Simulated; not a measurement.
**Rhenium, bcc: HSE06 at the PBE geometry**

Aim: see what exact exchange does to the levels, and what it costs. Spin polarisation is left out. The cell comes from an earlier PBE relaxation. Exact exchange is dear, so the k-mesh is coarse, and PBE is run on the same mesh for comparison.

Computed with an electronic-structure code (DFT, plane waves (420 eV) with PBE-made PAW files, scalar-relativistic; functionals as named at each step, unless a step says otherwise).

## 1. The structure to begin with

It takes space group Im-3m (No. 229, cubic). The conventional cell has a = 3.113 Å, b = 3.113 Å, c = 3.113 Å, α = 90.00°, β = 90.00°, γ = 90.00°. Re (site symmetry m-3m) has 8 Re at 2.70 Å as nearest neighbours.

As a file:

```xyz
1
Lattice="-1.5567 1.5567 1.5567 1.5567 -1.5567 1.5567 1.5567 1.5567 -1.5567" Properties=species:S:1:pos:R:3 pbc="T T T"
Re    0.0000    0.0000    0.0000
```

## 2. PBE on the coarse mesh

The run with PBE.

The input, input.yaml:

```yaml
crystal:
  lattice:
    - [-1.5566957522, 1.5566957522, 1.5566957522]
    - [1.5566957522, -1.5566957522, 1.5566957522]
    - [1.5566957522, 1.5566957522, -1.5566957522]
  atoms:
    - { symbol: Re, position: [0.0, 0.0, 0.0] }
hamiltonian:
  xc: pbe
  pseudopotentials:
    kind: paw
    paw:
      Re: "pseudopotentials/Re.paw"
basis:
  ecutwfc: 420
  fft_grid_basis: typed
kpoints:
  mp_grid: { grid: [7, 7, 7], shift: [0, 0, 0] }
magnetization:
  spin_polarized: false
scf:
  occupations: { method: fermi_dirac, width: 0.1 }
```

Started as:

```bash
dft run input.yaml --threads 4 --pin off --max-ram 8192MiB --backend cpu --events-out ev --progress --plain --runs-dir out
```

The log of the run, shortened:

```text
Warning: RAYON_NUM_THREADS=4 ignored (pool sized by the plan → 4); use --threads N
[...]
Pseudopotentials: kind: paw
Pseudopotential: Re, paw, valence charge 15, recommended cutoff 420 eV (normal), <dir>
Functional definition: PBE
[...]
Crystal: 1 atoms, lattice volume = 15.089 Å³
Basis set: ecut = 420 eV, 321 PW (Γ)
Bands: 12, of which v1, the nominal top of the filled ones, is band 8 counted from 1 (7 counted from 0)
Symmetry: 48 space group operations
Space group: Im-3m (ITA 229), of the structure as read, at distance tolerance 2.5e-5 Å
k-points: 20 of 343
[...]
SCF iter   1: F=—  HF=-10867.762792 eV  |F-HF|=—  |Δ(HF+E_count)|=         —  Δρ=5.93e-3  dr2=2.64e-3  ethr=1.77e-3  ⟨swp⟩=5.0  Hψ=1252  notcnv=0
[...]
SCF iter   6: F=-10867.762597 eV  HF=-10867.762597 eV  |F-HF|=5.46e-12  |Δ(HF+E_count)|=  1.40e-10  Δρ=7.05e-7  dr2=1.38e-11  ethr=3.50e-12  ⟨swp⟩=1.0  Hψ=710  notcnv=0
[...]
SCF converged after 6 iterations
Free energy (F): -10867.762597 eV
[...]
E sigma→0 (E₀):  -10867.744508 eV
Entropy (-TS):   -0.036178 eV (-36.178 meV/atom)
Fermi energy:    24.239097 eV
[...]
```

Wall time 0.31 s (4 threads of Arm Neoverse N1, shared host); peak memory 0.24 GiB.

## 3. HSE06 on the coarse mesh

The run with HSE06.

input.yaml: that of step 2 with these lines changed.

```diff
@@ -8,3 +8,3 @@
 hamiltonian:
-  xc: pbe
+  xc: hse06
   pseudopotentials:
```

Started as:

```bash
dft run input.yaml --threads 4 --pin off --max-ram 8192MiB --backend cpu --events-out ev --progress --plain --runs-dir out
```

The log of the run, shortened:

```text
Warning: RAYON_NUM_THREADS=4 ignored (pool sized by the plan → 4); use --threads N
[...]
[... 2 set-up lines as earlier in the session ...]
Functional definition: HSE06
[...]
Crystal: 1 atoms, lattice volume = 15.089 Å³
Basis set: ecut = 420 eV, 321 PW (Γ)
Bands: 12, of which v1, the nominal top of the filled ones, is band 8 counted from 1 (7 counted from 0)
[... 2 set-up lines as earlier in the session ...]
k-points: 20 of 343
[...]
SCF iter   1: F=—  HF=-10867.768270 eV  |F-HF|=—  |Δ(HF+E_count)|=         —  Δρ=9.25e-3  dr2=1.13e-2  ethr=1.77e-3  ⟨swp⟩=6.2  Hψ=980  notcnv=0
[...]
Frozen-core exchange: fock
[...]
SCF 2 stopped early in 6 iterations: F = -10868.817272 eV  dr2 = 2.44e-6
hybrid outer 1: dexx = +8.020e-3 eV, tail = 2.22e-5 eV
[...]
Frozen-core exchange: fock
[...]
hybrid outer 2: dexx = +1.148e-6 eV, tail = 2.81e-8 eV, Δε = 3.18e-3 eV (about 1.16e-4 eV left of the loop's levels)
hybrid SCF converged: 2 outer / 9 inner (+6 warm-up), last move |dexx| = 1.15e-6 eV, tail = 2.81e-8 eV
Stability not checked: this state was not tested for a lower state beside it, because the functional holds exact exchange (a hybrid, or Hartree-Fock), whose exchange loop this test does not read (fock_operator; see scf.lower_state_search)
Free energy (F): -10868.817374 eV
Frozen-core exchange: fock
[...]
E sigma→0 (E₀):  -10868.802479 eV
Entropy (-TS):   -0.029790 eV (-29.790 meV/atom)
Fermi energy:    24.222020 eV
[...]
--- Band table (eV; the first three rows and the last of 20) ---
  k-point 0: bands = ["-60.9310", "-20.7114", "-20.7114", "-20.7114", "12.1595", "20.8880", "20.8880", "20.8880", "25.3708", "25.3708"]
[...]
  guard bands above this table: 2 of the run's 12 bands. The solve was not asked for them (output.publish_guard_bands: true or output.eigenvalues: true publishes all)
```

Run time: 5.3 s. Hardware: 4 threads of Arm Neoverse N1, shared host; peak memory 0.62 GiB.

## 4. The functionals compared

```
functional               gap on the mesh  Fermi energy (eV)  SCF cycles  exchange loops  CPU time
       PBE  none (levels filled in part)             24.239           6               -    0.63 s
     HSE06  none (levels filled in part)             24.222          15               2      14 s
```

## 5. What came out

```
                         quantity                         value
                         PBE: gap  none (levels filled in part)
                       HSE06: gap  none (levels filled in part)
HSE06: SCF cycles, exchange loops                         15, 2
 HSE06: CPU time over that of PBE                            22
           HSE06: relative to hcp                 +257 meV/atom
```

What this shows: Neither PBE nor HSE06 shows a clean gap on this mesh. The hybrid took 22 times as much CPU time as PBE on the same settings. The exchange operator of HSE06 was renewed in 2 outer loops. To compare with dense-mesh energies, the change of PBE from this mesh and smearing to its dense run (-26.2 meV/atom, from a run not shown) is added. Under HSE06 it lies 257 meV/atom above hcp (computed apart in the same way); on such meshes a few tens of meV are uncertain for metals. Absolute energies differ from functional to functional, by eV per atom at times, and say nothing by themselves.
